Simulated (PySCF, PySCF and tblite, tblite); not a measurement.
# C₇H₁₃+: a path driven as a shift of bonds, and NMR exchange

How fast is a shift of bonds in C₇H₁₃+ (`C[C+]1CCC[C@@H]1C`), and when do the exchanging lines merge?

Programs: PySCF 2.14.0 with density-fitted response routines of our own, and tblite 0.8.0. All values are computed, except where a source is named. Atoms count from 0 throughout.

## (1) The molecule as given

20 atoms, charge 1, multiplicity 1; geometry from: force field or distance geometry start.

Bonds of the start (Å): C0–C1 1.49, C0–H7 1.11, C0–H8 1.10, C0–H9 1.12, C1–C2 1.52, C1–C5 1.48, C2–C3 1.53, C2–H10 1.09, C2–H11 1.10, C3–C4 1.51, C3–H12 1.11, C3–H13 1.10, C4–C5 1.51, C4–H14 1.11, C4–H15 1.10, C5–C6 1.51, C5–H16 1.10, C6–H17 1.10, C6–H18 1.13, C6–H19 1.11.

## (2) GFN2-xTB relaxation, start minimum

What the job is given:

```
{"job": {"xc": "GFN2-xTB", "basis": "xTB", "kind": "relax"}, "charge": 1, "multiplicity": 1}
C     -1.013800     2.026500     0.147900
C     -0.560500     0.611100     0.107100
C     -1.221700    -0.561600     0.803100
C     -0.923000    -1.646500    -0.237500
C      0.572600    -1.435400    -0.346400
C      0.629700     0.057200    -0.575400
C      1.947600     0.530300    -0.002900
H     -1.563600     2.271400     1.075400
H     -0.158900     2.697400    -0.034900
H     -1.700400     2.155800    -0.730900
H     -0.636100    -0.783900     1.694700
H     -2.300400    -0.411100     0.958900
H     -1.396100    -1.332700    -1.187900
H     -1.206300    -2.652800     0.096600
H      1.085700    -1.689000     0.610300
H      1.015800    -2.015800    -1.162800
H      0.583200     0.313900    -1.646100
H      1.956200     1.620200     0.165000
H      2.125700    -0.015000     0.976100
H      2.759200     0.270700    -0.713500
```

On the command line:

```console
OMP_NUM_THREADS=1 python ens_run.py task.json out
```

This one command runs the whole study; its stages follow in the order run.

The program printed:

```text
step      E/eV     max force
  0    -575.38415    2.315
  1    -575.57981    0.826
  2    -575.67903    0.741
  3    -575.73388    0.518
  4    -575.78825    0.445
  5    -575.81785    0.381
  6    -575.85685    0.487
  7    -575.88428    0.393
  8    -575.90184    0.398
  9    -575.91493    0.344
 10    -575.92957    0.309
 11    -575.94541    0.298
 12    -575.95871    0.215
 13    -575.96729    0.185
 14    -575.97372    0.189
 15    -575.98022    0.214
 16    -575.98619    0.200
 17    -575.99092    0.184
 18    -575.99500    0.181
 19    -575.99939    0.195
 20    -576.00447    0.146
 21    -576.00954    0.155
 22    -576.01359    0.124
 23    -576.01677    0.132
 24    -576.01997    0.140
 25    -576.02351    0.154
 26    -576.02697    0.130
 27    -576.03001    0.143
 28    -576.03266    0.122
 29    -576.03529    0.128
 30    -576.03802    0.125
 31    -576.04062    0.119
 32    -576.04302    0.126
 33    -576.04538    0.124
 34    -576.04770    0.138
 35    -576.04971    0.115
 36    -576.05126    0.084
 37    -576.05252    0.068
 38    -576.05361    0.066
 39    -576.05443    0.066
 40    -576.05496    0.052
 41    -576.05534    0.041
 42    -576.05571    0.051
 43    -576.05613    0.044
 44    -576.05659    0.043
 45    -576.05709    0.047
 46    -576.05762    0.054
 47    -576.05829    0.051
 48    -576.05910    0.066
 49    -576.05997    0.063
 50    -576.06083    0.065
 51    -576.06181    0.070
 52    -576.06304    0.078
 53    -576.06432    0.080
 54    -576.06530    0.069
 55    -576.06597    0.062
 56    -576.06668    0.059
 57    -576.06783    0.084
 58    -576.06956    0.113
 59    -576.07150    0.118
 60    -576.07307    0.084
 61    -576.07419    0.098
 62    -576.07524    0.131
 63    -576.07669    0.111
 64    -576.07922    0.089
 65    -576.08006    0.085
 66    -576.08108    0.072
 67    -576.08189    0.064
 68    -576.08259    0.056
 69    -576.08298    0.040
 70    -576.08321    0.025
 71    -576.08333    0.021
 72    -576.08341    0.020
 73    -576.08347    0.019
 74    -576.08354    0.022
 75    -576.08363    0.021
 76    -576.08372    0.018
 77    -576.08379    0.015
 78    -576.08384    0.015
 79    -576.08389    0.013
 80    -576.08394    0.017
 81    -576.08400    0.017
 82    -576.08406    0.015
 83    -576.08413    0.019
 84    -576.08422    0.018
 85    -576.08433    0.027
 86    -576.08446    0.028
 87    -576.08461    0.029
 88    -576.08479    0.035
 89    -576.08497    0.030
 90    -576.08515    0.034
 91    -576.08534    0.029
 92    -576.08556    0.034
 93    -576.08583    0.040
 94    -576.08610    0.034
 95    -576.08631    0.026
 96    -576.08645    0.025
 97    -576.08654    0.022
 98    -576.08664    0.020
 99    -576.08674    0.023
100    -576.08681    0.018
101    -576.08685    0.017
102    -576.08689    0.014
103    -576.08692    0.015
104    -576.08699    0.019
105    -576.08703    0.019
106    -576.08711    0.016
107    -576.08719    0.018
108    -576.08731    0.024
109    -576.08747    0.037
110    -576.08771    0.056
111    -576.08808    0.077
112    -576.08847    0.110
113    -576.08951    0.084
114    -576.09092    0.092
115    -576.09246    0.159
116    -576.09203    0.148
117    -576.09382    0.065
118    -576.09450    0.090
119    -576.09517    0.099
120    -576.09639    0.088
121    -576.09761    0.113
122    -576.09806    0.103
123    -576.09897    0.081
124    -576.09948    0.096
125    -576.10018    0.083
126    -576.10100    0.081
127    -576.10237    0.127
128    -576.10399    0.098
129    -576.10168    0.435
130    -576.10669    0.083
131    -576.10797    0.068
132    -576.09992    0.584
133    -576.11021    0.053
134    -576.11135    0.052
135    -576.10107    0.631
136    -576.11278    0.044
137    -576.11371    0.043
138    -576.10706    0.561
139    -576.11504    0.037
140    -576.11576    0.046
141    -576.11586    0.273
142    -576.11710    0.075
143    -576.11749    0.078
144    -576.11838    0.109
145    -576.11872    0.056
146    -576.11894    0.024
147    -576.11903    0.021
148    -576.11915    0.020
149    -576.11921    0.017
150    -576.11926    0.015
151    -576.11929    0.019
152    -576.11931    0.017
153    -576.11934    0.011
154    -576.11936    0.011
155    -576.11938    0.010
156    -576.11939    0.009
157    -576.11942    0.008
158    -576.11944    0.009
159    -576.11946    0.010
160    -576.11948    0.011
161    -576.11950    0.012
162    -576.11952    0.011
163    -576.11953    0.011
164    -576.11955    0.007
165    -576.11956    0.006
166    -576.11957    0.006
167    -576.11959    0.007
168    -576.11960    0.007
169    -576.11961    0.006
170    -576.11962    0.006
171    -576.11962    0.005
172    -576.11963    0.004
173    -576.11963    0.003
174    -576.11963    0.003
175    -576.11963    0.003
```

Gain 0.735 eV; displacement 0.62 Å root mean square.

## (3) Relaxed scan, to the middle

What the job is given:

```
{"job": {"xc": "GFN2-xTB", "basis": "xTB", "coordinate": [["d", [7, 0], 1], ["d", [7, 1], -1]], "kind": "drive"}, "charge": 1, "multiplicity": 1}
C     -0.786511     1.930315     0.500327
C     -0.570956     0.543341     0.154878
C     -1.471720    -0.544248     0.501618
C     -0.886496    -1.807109    -0.141589
C      0.603968    -1.480881    -0.253131
C      0.607151     0.033187    -0.538000
C      1.927809     0.769419    -0.354265
H     -1.790007     2.133710     0.865678
H     -0.063215     2.203554     1.279559
H     -0.537742     2.594316    -0.330681
H     -1.445309    -0.627266     1.599089
H     -2.520597    -0.340923     0.269046
H     -1.319610    -1.950326    -1.132457
H     -1.077599    -2.702434     0.443186
H      1.117021    -1.670388     0.690713
H      1.103662    -2.050698    -1.031351
H      0.312145     0.145531    -1.600642
H      1.867889     1.800730    -0.690887
H      2.220089     0.758669     0.693169
H      2.704879     0.272178    -0.927297
```

The program printed:

```text
point  coordinate     E/eV
  0     -0.918     -576.05605
  1     -0.794     -575.86591
  2     -0.582     -575.80183
  3     -0.412     -575.58124
  4     -0.236     -575.35426
  5     -0.052     -575.14875
```

The highest point is number 5, 20.9 kcal/mol above the first.

## (4) Relaxed scan, from the middle, back

What the job is given:

```
{"job": {"xc": "GFN2-xTB", "basis": "xTB", "coordinate": [["d", [7, 0], 1], ["d", [7, 1], -1]], "kind": "drive"}, "charge": 1, "multiplicity": 1}
C     -0.677551     1.952411     0.639799
C     -0.548701     0.619497     0.212343
C     -1.379422    -0.506905     0.728576
C     -0.919583    -1.737432    -0.059259
C      0.551531    -1.431283    -0.329062
C      0.561902     0.075662    -0.644952
C      1.915329     0.753387    -0.452454
H     -1.239267     1.543950    -0.411456
H     -1.408503     2.221886     1.390559
H      0.080607     2.691057     0.420474
H     -1.125671    -0.634406     1.786830
H     -2.453149    -0.326298     0.685307
H     -1.471925    -1.820866    -0.995625
H     -1.059359    -2.658832     0.499221
H      1.147454    -1.617971     0.564511
H      0.960755    -2.021284    -1.144511
H      0.264957     0.195856    -1.695304
H      1.905171     1.785831    -0.791071
H      2.214565     0.724193     0.592011
H      2.662777     0.224150    -1.036456
```

The program printed:

```text
point  coordinate     E/eV
  0     -0.238     -575.35815
  1     -0.364     -575.51878
  2     -0.487     -575.68088
  3     -0.606     -575.83192
  4     -0.718     -575.95443
  5     -0.824     -576.04040
  6     -0.927     -576.08467
  7     -1.024     -576.08311
```

## (5) Relaxed scan, from the middle, on

job is that of step 4.

The program printed:

```text
point  coordinate     E/eV
  0      0.035     -575.06128
  1      0.177     -574.92773
  2      0.317     -574.80857
  3      0.466     -574.70951
  4      0.611     -574.64064
  5      0.753     -574.59732
  6      0.898     -574.58424
  7      1.053     -575.51031
```

The highest point is number 6, 11.0 kcal/mol above the first.

## (6) Nudged elastic band, leg 1

What the job is given:

```
{"job": {"xc": "GFN2-xTB", "basis": "xTB", "kind": "neb"}, "charge": 1, "multiplicity": 1}
C     -0.763471     1.936268     0.520857
C     -0.562200     0.541925     0.197430
C     -1.397098    -0.546625     0.679221
C     -0.862946    -1.821913     0.016684
C      0.598830    -1.476529    -0.273748
C      0.540350     0.026583    -0.606880
C      1.857522     0.791440    -0.597399
H     -0.627363     2.575148    -0.354844
H     -1.721204     2.136029     0.994944
H      0.040684     2.247940     1.200096
H     -1.245786    -0.590601     1.768798
H     -2.469286    -0.368105     0.560082
H     -1.401664    -2.007877    -0.913308
H     -0.969237    -2.698556     0.649194
H      1.218730    -1.625229     0.611407
H      1.018302    -2.065191    -1.084629
H      0.126178     0.096710    -1.632658
H      1.739766     1.806024    -0.968067
H      2.260956     0.830872     0.411769
H      2.578870     0.283230    -1.230461
```

The program printed:

```text
image   E - E0 / eV
  0       0.0000
  1       0.0224
  2       0.6579
  3       1.5312
  4       1.4035
  5       0.6850
  6       0.5736
```

The highest point is number 3, 35.3 kcal/mol above the first.

## (7) Saddle search, leg 1

What the job is given:

```
{"job": {"xc": "GFN2-xTB", "basis": "xTB", "kind": "saddle"}, "charge": 1, "multiplicity": 1}
C     -0.502723     1.850991     0.841313
C     -0.728064     0.709902     0.092126
C     -1.469047    -0.468285     0.707408
C     -0.955099    -1.685663    -0.058265
C      0.517026    -1.345309    -0.267844
C      0.568549     0.095871    -0.753982
C      1.861682     0.818601    -0.474463
H     -1.200519     1.042992    -0.848330
H     -0.808660     1.925579     1.876038
H      0.020568     2.704479     0.432186
H     -1.217106    -0.559268     1.764163
H     -2.548853    -0.344780     0.632310
H     -1.466666    -1.785827    -1.015730
H     -1.086044    -2.610302     0.496627
H      1.057838    -1.439933     0.674599
H      0.984592    -1.991494    -1.011147
H      0.356143     0.133009    -1.823247
H      1.876271     1.826839    -0.879753
H      2.082133     0.856128     0.590201
H      2.657980     0.266470    -0.974211
```

The program printed:

```text
step      E/eV     max force
  0    -574.58835   0.0343
  1    -574.59076   0.0937
  2    -574.58956   0.0504
  3    -574.59064   0.0170
  4    -574.59148   0.0658
  5    -574.59104   0.0157
  6    -574.59165   0.0164
  7    -574.59231   0.0290
  8    -574.59414   0.0251
  9    -574.59568   0.0256
 10    -574.59824   0.0447
 11    -574.60011   0.0185
 12    -574.60157   0.0541
 13    -574.60094   0.0075
 14    -574.60171   0.0176
 15    -574.60212   0.0203
 16    -574.60221   0.0041
lowest wavenumbers (cm-1): -217.0 70.2 215.5 266.4 290.7 338.2
```

Point group C1; 1 imaginary mode, 217i cm⁻¹, carried by H8, C1, H7. It was not shown to link both ends.

## (8) Saddle search, leg 1

What the job is given:

```
{"job": {"xc": "GFN2-xTB", "basis": "xTB", "kind": "saddle"}, "charge": 1, "multiplicity": 1}
C     -0.522432     1.875219     0.811105
C     -0.707622     0.706400     0.089736
C     -1.441404    -0.463519     0.728701
C     -0.959825    -1.685564    -0.049369
C      0.512009    -1.362201    -0.295434
C      0.573185     0.088969    -0.758087
C      1.860235     0.813937    -0.451385
H     -1.179169     0.999254    -0.864041
H     -0.894974     1.982648     1.821162
H      0.014493     2.722145     0.405135
H     -1.153742    -0.556211     1.776020
H     -2.521421    -0.328445     0.691810
H     -1.495196    -1.782725    -0.994298
H     -1.085739    -2.606775     0.512941
H      1.073373    -1.476776     0.632712
H      0.949881    -2.004592    -1.059678
H      0.382077     0.136575    -1.832390
H      1.880330     1.816919    -0.869537
H      2.041485     0.867143     0.619806
H      2.674453     0.257598    -0.914909
```

The program printed:

```text
step      E/eV     max force
  0    -574.58424   0.1115
  1    -574.58760   0.0903
  2    -574.58755   0.1795
  3    -574.58825   0.0347
  4    -574.58786   0.0615
  5    -574.58732   0.0738
  6    -574.58746   0.0473
  7    -574.58588   0.1174
  8    -574.58703   0.0332
  9    -574.58668   0.0288
 10    -574.58488   0.0428
 11    -574.58440   0.0478
 12    -574.58315   0.0902
 13    -574.58372   0.0289
 14    -574.58325   0.0298
 15    -574.58216   0.0304
 16    -574.58207   0.0281
 17    -574.58204   0.0388
 18    -574.58232   0.0475
 19    -574.58294   0.0490
 20    -574.58399   0.0437
 21    -574.58600   0.0415
 22    -574.59023   0.0478
 23    -574.59366   0.0617
 24    -574.59600   0.0809
 25    -574.59742   0.0738
 26    -574.59799   0.0102
 27    -574.59804   0.0060
 28    -574.59804   0.0010
lowest wavenumbers (cm-1): -180.7 65.4 213.7 257.0 305.0 336.4
```

Point group C1; 1 imaginary mode, 181i cm⁻¹, carried by H8, C1, C0. It was not shown to link both ends.

## (9) DFT refinement, start: B3LYP-D3(BJ)/def2-SVP

What the job is given:

```
{"job": {"xc": "B3LYP", "basis": "def2-SVP", "kind": "refine"}, "charge": 1, "multiplicity": 1}
C     -0.763471     1.936268     0.520857
C     -0.562200     0.541925     0.197430
C     -1.397098    -0.546625     0.679221
C     -0.862946    -1.821913     0.016684
C      0.598830    -1.476529    -0.273748
C      0.540350     0.026583    -0.606880
C      1.857522     0.791440    -0.597399
H     -0.627363     2.575148    -0.354844
H     -1.721204     2.136029     0.994944
H      0.040684     2.247940     1.200096
H     -1.245786    -0.590601     1.768798
H     -2.469286    -0.368105     0.560082
H     -1.401664    -2.007877    -0.913308
H     -0.969237    -2.698556     0.649194
H      1.218730    -1.625229     0.611407
H      1.018302    -2.065191    -1.084629
H      0.126178     0.096710    -1.632658
H      1.739766     1.806024    -0.968067
H      2.260956     0.830872     0.411769
H      2.578870     0.283230    -1.230461
```

The program printed:

```text
step      E/eV     max force
  0     -7459.26734   0.7838
  1     -7459.34588   0.2317
  2     -7459.35439   0.2185
  3     -7459.35361   0.1939
  4     -7459.35606   0.1522
  5     -7459.35759   0.0488
  6     -7459.35783   0.0230
  7     -7459.35785   0.0232
  8     -7459.35793   0.0153
  9     -7459.35797   0.0110
```

Run time: 3 min. Hardware: 1 thread of Arm Neoverse V1, shared host; peak memory 0.65 GiB.

Gain 0.091 eV; displacement 0.08 Å root mean square.

**DFT refinement, saddle of leg 1: B3LYP-D3(BJ)/def2-SVP**

What the job is given:

```
{"job": {"xc": "B3LYP", "basis": "def2-SVP", "kind": "refine"}, "charge": 1, "multiplicity": 1}
C     -0.444279     1.797983     0.953391
C     -0.656696     0.694261     0.131424
C     -1.521332    -0.462315     0.625170
C     -0.930282    -1.706276    -0.041777
C      0.544504    -1.345393    -0.197679
C      0.545037     0.083524    -0.740012
C      1.844542     0.838891    -0.592372
H     -1.123153     1.229429    -0.726600
H     -0.935486     1.897482     1.913107
H      0.221934     2.601064     0.668209
H     -1.444856    -0.545066     1.709257
H     -2.573123    -0.316845     0.380627
H     -1.383629    -1.876603    -1.018370
H     -1.073405    -2.600453     0.558335
H      1.047254    -1.377013     0.769588
H      1.063913    -2.008404    -0.888036
H      0.266026     0.047534    -1.796339
H      1.793167     1.837180    -1.020530
H      2.143328     0.911408     0.451369
H      2.616535     0.299612    -1.138762
```

The program printed:

```text
step      E/eV     max force
  0     -7457.71075   0.7985
  1     -7457.80122   0.3157
  2     -7457.80908   0.1485
  3     -7457.81016   0.0490
  4     -7457.81031   0.0474
  5     -7457.81024   0.0295
  6     -7457.81034   0.0087
```

It took 2.1 min on 1 thread of Arm Neoverse V1, shared host; peak memory 0.77 GiB.

Relaxing gained 0.100 eV and moved the atoms by 0.06 Å on average (rms).

## (10) DFT refinement, end: B3LYP-D3(BJ)/def2-SVP

What the job is given:

```
{"job": {"xc": "B3LYP", "basis": "def2-SVP", "kind": "refine"}, "charge": 1, "multiplicity": 1}
C     -0.218087     1.332982     0.318548
C     -1.501747     0.749699     0.125912
C     -1.833063    -0.485705     0.774597
C     -0.948106    -1.470722    -0.099560
C      0.507530    -1.064032    -0.021974
C      0.722548     0.345507    -0.545279
C      2.148511     0.841700    -0.407283
H     -2.111209     1.079382    -0.709397
H      0.150786     1.278425     1.341462
H     -0.103498     2.330690    -0.097968
H     -1.487481    -0.557174     1.804550
H     -2.874733    -0.783691     0.684228
H     -1.302566    -1.467400    -1.130683
H     -1.115071    -2.464268     0.316968
H      0.878084    -1.148318     1.001302
H      1.090609    -1.752628    -0.639766
H      0.408163     0.414566    -1.589633
H      2.250740     1.866779    -0.752042
H      2.493786     0.781649     0.621389
H      2.795714     0.221927    -1.025465
```

The program printed:

```text
step      E/eV     max force
  0     -7458.81850   0.5118
  1     -7458.88427   0.1851
  2     -7458.88613   0.0421
  3     -7458.88629   0.0206
  4     -7458.88632   0.0030
```

Wall time 90 s (1 thread of Arm Neoverse V1, shared host); peak memory 0.65 GiB.

The energy fell by 0.068 eV, and the atoms moved 0.04 Å (root mean square).

(Continued in part 2 of 2.)
